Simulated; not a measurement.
# IrO: magnetic states, part 3 of 3

Aim, for IrO: relax the cell, then find which magnetic order is lowest, then follow the energy without spin against volume.

DFT PBE, scalar-relativistic, plane waves, PAW.

**5. Magnetic start: large parallel starting moments**

The input, input.yaml:

```yaml
crystal:
  lattice:
    - [3.223046398, 0.0, 0.0]
    - [-1.611523199, 2.7912400582, 0.0]
    - [0.0, 0.0, 5.3388653733]
  atoms:
    - { symbol: Ir, position: [0.0, 0.0, 0.0], spin: 2.5 }
    - { symbol: Ir, position: [0.0, 0.0, 0.5], spin: 2.5 }
    - { symbol: O, position: [0.3333333333, 0.6666666667, 0.25] }
    - { symbol: O, position: [0.6666666667, 0.3333333333, 0.75] }
basis:
  ecutwfc: 420
kpoints:
  mp_grid: { grid: [18, 18, 8] }
hamiltonian:
  xc: pbe
scf:
  occupations: { method: gaussian, width: 0.1 }
output:
  forces: true
  stress: true
  eigenvalues: true
  populations: true
  write_density: true
  write_potential: true
  elf: true
  volumetric_format: npy
magnetization:
  spin_polarized: true
```

Launch:

```console
dft run input.yaml --threads 1 --pin off --max-ram 2560MiB --backend cpu --events-out ev --progress --plain --runs-dir out
```

The program printed, cut to the lines that bear on the results:

```text
Warning: RAYON_NUM_THREADS=1 ignored (pool sized by the plan → 1); use --threads N
[...]
Pseudopotentials: kind: paw
Pseudopotential: Ir, paw, valence charge 17, recommended cutoff 420 eV (normal), Ir.paw
Pseudopotential: O, paw, valence charge 6, recommended cutoff 420 eV (normal), O.paw
Functional definition: PBE
[...]
Crystal: 4 atoms, lattice volume = 48.030 Å³
Basis set: ecut = 420 eV, 953 PW (Γ), exchange–correlation on 48×48×72 points (8 copies of the dense FFT grid, shifted against one another)
[...]
WARN: the starting moments were not kept: the SCF closed with an absolute magnetisation of 2.3e-6 μB, where they sum to 5 μB in size (2 sites). That is at most 0.1 of that sum. Measured as dr2_m measures the in/out step, that magnetisation stands 1.4e-12 eV from none, at or under the [...]
  atom   2  Ir     0.00000000     0.00000000     0.00000000
  atom   3  O      0.00000000    -0.00000000     0.00000000
  atom   4  O      0.00000000     0.00000000     0.00000000
[...]
--- Stress (GPa, compression-positive) ---
        0.012923       0.000000       0.000000
        0.000000       0.012923       0.000000
        0.000000       0.000000       0.005552
  P = ⅓ Tr σ = 0.0105 GPa (0.105 kbar)
--- Band table (eV; the first three rows and the last of 370) ---
[...]
--- Löwdin populations: 4 sites ---
  site symbol       q [e]    m [muB]
     0     Ir     16.2471     0.0000
     1     Ir     16.2471     0.0000
     2      O      6.6568    -0.0000
     3      O      6.6568    -0.0000
  spilling = 0.004178 (of n_electrons = 46.000000)
```

Wall time 68 s (1 thread of Intel Xeon at 2.50GHz (Skylake/Cascade Lake), shared host); peak memory 0.63 GiB.

By site:

```csv
atom,Löwdin electrons
Ir1,16.25
Ir2,16.25
O3,6.66
O4,6.66
```

The Löwdin counts miss 0.19 of the 46 electrons, which the atomic orbitals do not span, so they are no charges.

Density in a lattice plane of the grid's cell (edges 3.22 and 5.34 Å, at 0.000 of the third edge), which holds Ir.

Values in e/Å³, 12 rows by 8 columns:
```
7.11 4.82 1.19 0.30 0.19 0.30 1.19 4.82
1.53 0.97 0.41 0.27 0.27 0.27 0.41 0.97
0.48 0.38 0.27 0.30 0.35 0.30 0.27 0.38
1.35 0.87 0.39 0.27 0.27 0.27 0.39 0.87
7.05 4.77 1.18 0.30 0.19 0.30 1.18 4.77
8.96 7.67 2.10 0.36 0.18 0.36 2.10 7.67
7.05 4.77 1.18 0.30 0.19 0.30 1.18 4.77
1.35 0.87 0.39 0.27 0.27 0.27 0.39 0.87
0.48 0.38 0.27 0.30 0.35 0.30 0.27 0.38
1.53 0.97 0.41 0.27 0.27 0.27 0.41 0.97
7.11 4.82 1.19 0.30 0.19 0.30 1.19 4.82
8.93 7.82 2.17 0.36 0.18 0.36 2.17 7.82
```
Columns run along the first of these edges and rows up along the second, over one cell in 8 and 12 even steps from the bottom left corner. Atoms in the plane (fractional): Ir at (0.00, 0.00), Ir at (0.00, 0.50).

ELF in the same plane.

Ten even steps from ' ' (0.12) to '@' (0.67):
```
##%%@@%%==..      ..==%%@@%%
@@@@%%++::          ::++%%@@
##**==::    ......    ::==**
==--::..  ..--==--..  ..::--
==--::..  ::==++==::  ..::--
----::..  ..--==--..  ..::--
##**==::..  ......  ..::==**
@@@@%%++::          ::++%%@@
##%%@@%%==..      ..==%%@@%%
--**@@%%++::      ::++%%@@**
##%%@@%%==..      ..==%%@@%%
@@@@%%++::          ::++%%@@
##**==::..  ......  ..::==**
----::..  ..--==--..  ..::--
==--::..  ::==++==::  ..::--
==--::..  ..--==--..  ..::--
##**==::    ......    ::==**
@@@@%%++::          ::++%%@@
##%%@@%%==..      ..==%%@@%%
::**@@%%++::      ::++%%@@**
```
Columns run along the first of these edges and rows up along the second, over one cell in 14 and 20 even steps from the bottom left corner. Atoms in the plane (fractional): Ir at (0.00, 0.00), Ir at (0.00, 0.50).

Both are smooth fields of the valence electrons: close to the nuclei they are not physical.

Maxima of ELF outside the ion cores: 0.82 in the shell around O, 0.6 Å from O.

Read-out: -6249.2857 eV/atom at zero smearing, pressure 0.01 GPa and no gap on the mesh. The moments have vanished. The log warns that the starting moments were lost.

**6. Magnetic start: antiferromagnetic in the cell, signs +-**

input.yaml: that of step 5 with these lines changed.

```diff
@@ -6,4 +6,4 @@
   atoms:
-    - { symbol: Ir, position: [0.0, 0.0, 0.0], spin: 2.5 }
-    - { symbol: Ir, position: [0.0, 0.0, 0.5], spin: 2.5 }
+    - { symbol: Ir, position: [0.0, 0.0, 0.0], spin: 1.0 }
+    - { symbol: Ir, position: [0.0, 0.0, 0.5], spin: -1.0 }
     - { symbol: O, position: [0.3333333333, 0.6666666667, 0.25] }
@@ -23,6 +23,2 @@
   populations: true
-  write_density: true
-  write_potential: true
-  elf: true
-  volumetric_format: npy
 magnetization:
```

Launch:

```console
dft run input.yaml --threads 1 --pin off --max-ram 2560MiB --backend cpu --events-out ev --progress --plain --runs-dir out
```

The program printed, cut to the lines that bear on the results:

```text
Warning: RAYON_NUM_THREADS=1 ignored (pool sized by the plan → 1); use --threads N
[...]
[... 4 set-up lines as earlier in the session ...]
[...]
Crystal: 4 atoms, lattice volume = 48.030 Å³
Basis set: ecut = 420 eV, 953 PW (Γ), exchange–correlation on 48×48×72 points (8 copies of the dense FFT grid, shifted against one another)
[...]
WARN: the starting moments were not kept: the SCF closed with an absolute magnetisation of 8.9e-6 μB, where they sum to 2 μB in size (2 sites). That is at most 0.1 of that sum. Measured as dr2_m measures the in/out step, that magnetisation stands 1.8e-11 eV from none, at or under the [...]
  atom   2  Ir     0.00000000     0.00000000     0.00000000
  atom   3  O      0.00000000    -0.00000000     0.00005074
  atom   4  O      0.00000000     0.00000000    -0.00005074
[...]
--- Stress (GPa, compression-positive) ---
        0.012925       0.000000       0.000000
       -0.000000       0.012925       0.000000
        0.000000       0.000000       0.005572
  P = ⅓ Tr σ = 0.0105 GPa (0.105 kbar)
--- Band table (eV; the first three rows and the last of 532) ---
[...]
--- Löwdin populations: 4 sites ---
  site symbol       q [e]    m [muB]
     0     Ir     16.2471    -0.0000
     1     Ir     16.2471     0.0000
     2      O      6.6568    -0.0000
     3      O      6.6568    -0.0000
  spilling = 0.004178 (of n_electrons = 46.000000)
```

It took 3.9 min on 1 thread of Intel Xeon at 2.50GHz (Skylake/Cascade Lake), shared host; peak memory 0.99 GiB.

This run gives -6249.2857 eV/atom at zero smearing, pressure 0.01 GPa and no gap on the mesh. The moments have vanished. The log warns that the starting moments were lost.

**7. The magnetic starts in order of energy**

All runs keep the base geometry. Signs run over the atoms with starting moments. Energies are extrapolated to zero smearing. Site moments are spin moments in atom-centred spheres that scale with the neighbour distance.

```csv
start,ends,energy above the lowest (meV/atom),site moments (μB),gap on the mesh (eV),pressure (GPa),CPU time
no spin,non-magnetic (imposed),0.00,none,metal,0.0,1.8 min
large parallel starting moments,non-magnetic,0.00,none over 0.05,metal,0.0,68 s
"antiferromagnetic in the cell, signs +-",non-magnetic,0.00,none over 0.05,metal,0.0,3.9 min
```

**8. V/V0 = 1.06, start: no spin polarisation**

The input, input.yaml:

```yaml
crystal:
  lattice:
    - [3.2862594346, 0.0, 0.0]
    - [-1.6431297173, 2.8459841538, 0.0]
    - [0.0, 0.0, 5.4435755918]
  atoms:
    - { symbol: Ir, position: [0.0, 0.0, 0.0] }
    - { symbol: Ir, position: [0.0, 0.0, 0.5] }
    - { symbol: O, position: [0.3333333333, 0.6666666667, 0.25] }
    - { symbol: O, position: [0.6666666667, 0.3333333333, 0.75] }
basis:
  ecutwfc: 420
kpoints:
  mp_grid: { grid: [18, 18, 8] }
hamiltonian:
  xc: pbe
scf:
  occupations: { method: gaussian, width: 0.1 }
output:
  forces: true
  stress: true
  eigenvalues: true
```

Launch:

```console
dft run input.yaml --threads 1 --pin off --max-ram 2560MiB --backend cpu --events-out ev --progress --plain --runs-dir out
```

The program printed, cut to the lines that bear on the results:

```text
Warning: RAYON_NUM_THREADS=1 ignored (pool sized by the plan → 1); use --threads N
[...]
[... 4 set-up lines as earlier in the session ...]
[...]
Crystal: 4 atoms, lattice volume = 50.912 Å³
[...]
--- Forces (eV/Å), atoms counted from 1 ---
  atom   1  Ir     0.00000000     0.00000000    -0.00000000
  atom   2  Ir     0.00000000     0.00000000     0.00000000
  atom   3  O      0.00000000    -0.00000000     0.00000000
  atom   4  O     -0.00000000     0.00000000     0.00000000
[...]
--- Stress (GPa, compression-positive) ---
       -9.576082       0.000000       0.000000
        0.000000      -9.576082       0.000000
        0.000000       0.000000     -14.209576
  P = ⅓ Tr σ = -11.1206 GPa (-111.206 kbar)
--- Band table (eV; the first three rows and the last of 185) ---
[...]
```

Run time: 20 s. Hardware: 1 thread of Intel Xeon at 2.50GHz (Skylake/Cascade Lake), shared host; peak memory 0.48 GiB.

This run gives -6249.2592 eV/atom at zero smearing, pressure -11.12 GPa and no gap on the mesh.

**9. V/V0 = 1.12, start: no spin polarisation**

input.yaml: that of step 8 with these lines changed.

```diff
@@ -2,5 +2,5 @@
   lattice:
-    - [3.2862594346, 0.0, 0.0]
-    - [-1.6431297173, 2.8459841538, 0.0]
-    - [0.0, 0.0, 5.4435755918]
+    - [3.3471298823, 0.0, 0.0]
+    - [-1.6735649411, 2.8986995078, 0.0]
+    - [0.0, 0.0, 5.5444053923]
   atoms:
```

Launch:

```console
dft run input.yaml --threads 1 --pin off --max-ram 2560MiB --backend cpu --events-out ev --progress --plain --runs-dir out
```

The program printed, cut to the lines that bear on the results:

```text
Warning: RAYON_NUM_THREADS=1 ignored (pool sized by the plan → 1); use --threads N
[...]
[... 4 set-up lines as earlier in the session ...]
[...]
Crystal: 4 atoms, lattice volume = 53.794 Å³
[...]
--- Forces (eV/Å), atoms counted from 1 ---
  atom   1  Ir     0.00000000     0.00000000    -0.00000000
  atom   2  Ir    -0.00000000     0.00000000     0.00000000
  atom   3  O      0.00000000    -0.00000000     0.00000000
  atom   4  O     -0.00000000     0.00000000     0.00000000
[...]
--- Stress (GPa, compression-positive) ---
      -16.364998       0.000000       0.000000
        0.000000     -16.364998       0.000000
        0.000000      -0.000000     -24.199506
  P = ⅓ Tr σ = -18.9765 GPa (-189.765 kbar)
--- Band table (eV; the first three rows and the last of 185) ---
[...]
```

It took 25 s on 1 thread of Intel Xeon at 2.50GHz (Skylake/Cascade Lake), shared host; peak memory 0.49 GiB.

This run gives -6249.1903 eV/atom at zero smearing, pressure -18.98 GPa and no gap on the mesh.

**10. V/V0 = 1.2, start: no spin polarisation**

input.yaml: that of step 9 with these lines changed.

```diff
@@ -2,5 +2,5 @@
   lattice:
-    - [3.3471298823, 0.0, 0.0]
-    - [-1.6735649411, 2.8986995078, 0.0]
-    - [0.0, 0.0, 5.5444053923]
+    - [3.4249978737, 0.0, 0.0]
+    - [-1.7124989368, 2.9661351665, 0.0]
+    - [0.0, 0.0, 5.6733910387]
   atoms:
```

Launch:

```console
dft run input.yaml --threads 1 --pin off --max-ram 2560MiB --backend cpu --events-out ev --progress --plain --runs-dir out
```

The program printed, cut to the lines that bear on the results:

```text
Warning: RAYON_NUM_THREADS=1 ignored (pool sized by the plan → 1); use --threads N
[...]
[... 4 set-up lines as earlier in the session ...]
[...]
Crystal: 4 atoms, lattice volume = 57.636 Å³
[...]
--- Forces (eV/Å), atoms counted from 1 ---
  atom   1  Ir    -0.00000000    -0.00000000     0.00000000
  atom   2  Ir    -0.00000000     0.00000000     0.00000000
  atom   3  O     -0.00000000     0.00000000     0.00000000
  atom   4  O      0.00000000    -0.00000000     0.00000000
[...]
--- Stress (GPa, compression-positive) ---
      -22.328434       0.000000       0.000000
        0.000000     -22.328434       0.000000
        0.000000       0.000000     -32.887353
  P = ⅓ Tr σ = -25.8481 GPa (-258.481 kbar)
--- Band table (eV; the first three rows and the last of 185) ---
[...]
```

It took 21 s on 1 thread of Intel Xeon at 2.50GHz (Skylake/Cascade Lake), shared host; peak memory 0.5 GiB.

This run gives -6249.0538 eV/atom at zero smearing, pressure -25.85 GPa and no gap on the mesh.

**11. V/V0 = 1.3, start: no spin polarisation**

input.yaml: that of step 10 with these lines changed.

```diff
@@ -2,5 +2,5 @@
   lattice:
-    - [3.4249978737, 0.0, 0.0]
-    - [-1.7124989368, 2.9661351665, 0.0]
-    - [0.0, 0.0, 5.6733910387]
+    - [3.5176099005, 0.0, 0.0]
+    - [-1.7588049503, 3.0463395344, 0.0]
+    - [0.0, 0.0, 5.8267996721]
   atoms:
```

Launch:

```console
dft run input.yaml --threads 1 --pin off --max-ram 2560MiB --backend cpu --events-out ev --progress --plain --runs-dir out
```

The program printed, cut to the lines that bear on the results:

```text
Warning: RAYON_NUM_THREADS=1 ignored (pool sized by the plan → 1); use --threads N
[...]
[... 4 set-up lines as earlier in the session ...]
[...]
Crystal: 4 atoms, lattice volume = 62.439 Å³
[...]
  atom   1  Ir    -0.00000000    -0.00000000     0.00000000
  atom   2  Ir    -0.00000000     0.00000000     0.00000000
  atom   3  O     -0.00000000    -0.00000000     0.00000000
  atom   4  O      0.00000000     0.00000000     0.00000000
[...]
--- Stress (GPa, compression-positive) ---
      -26.460352      -0.000000       0.000000
       -0.000000     -26.460352       0.000000
        0.000000       0.000000     -38.799218
  P = ⅓ Tr σ = -30.5733 GPa (-305.733 kbar)
--- Band table (eV; the first three rows and the last of 185) ---
[... band rows left out ...]
[...]
```

Run time: 23 s. Hardware: 1 thread of Intel Xeon at 2.50GHz (Skylake/Cascade Lake), shared host; peak memory 0.51 GiB.

Read-out: -6248.8397 eV/atom at zero smearing, pressure -30.57 GPa and no gap on the mesh.

**12. What the volume changes**

The cell is scaled evenly at fixed fractional positions; V0 is the volume of the base cell. Start: no spin polarisation.

```csv
V/V0,energy above the lowest (meV/atom),pressure (GPa)
1.06,0.00,-11.1
1.12,68.9,-19.0
1.20,205,-25.8
1.30,419,-30.6
```

**13. What came out**

This closing draws on all 3 parts. Changes of volume or cell count from the first structure of part 1.

| quantity | value |
| --- | --- |
| relaxed cell | a = 3.223 Å, b = 3.223 Å, c = 5.339 Å, α = 90.00°, β = 90.00°, γ = 120.00° |
| space group (0.01 Å) | P6_3/mmc (No. 194) |
| volume | 12.01 Å³/atom |
| formation energy (elements from runs with the same settings, not shown) | +0.85 eV/atom |
| magnetic state | non-magnetic from all starts in the table |
| lowest point, start “no spin polarisation” | V/V0 = 1.06 |

**Reading.** The volume changed by +44 %, so the start was far from this level's equilibrium or the structure changed its character. No start in the table keeps a moment. For the start “no spin polarisation” the lowest point lies at V/V0 = 1.06, the smallest volume tried; all points are expanded cells, and the minimum lies below them. Spin-orbit coupling is left out for Ir. 
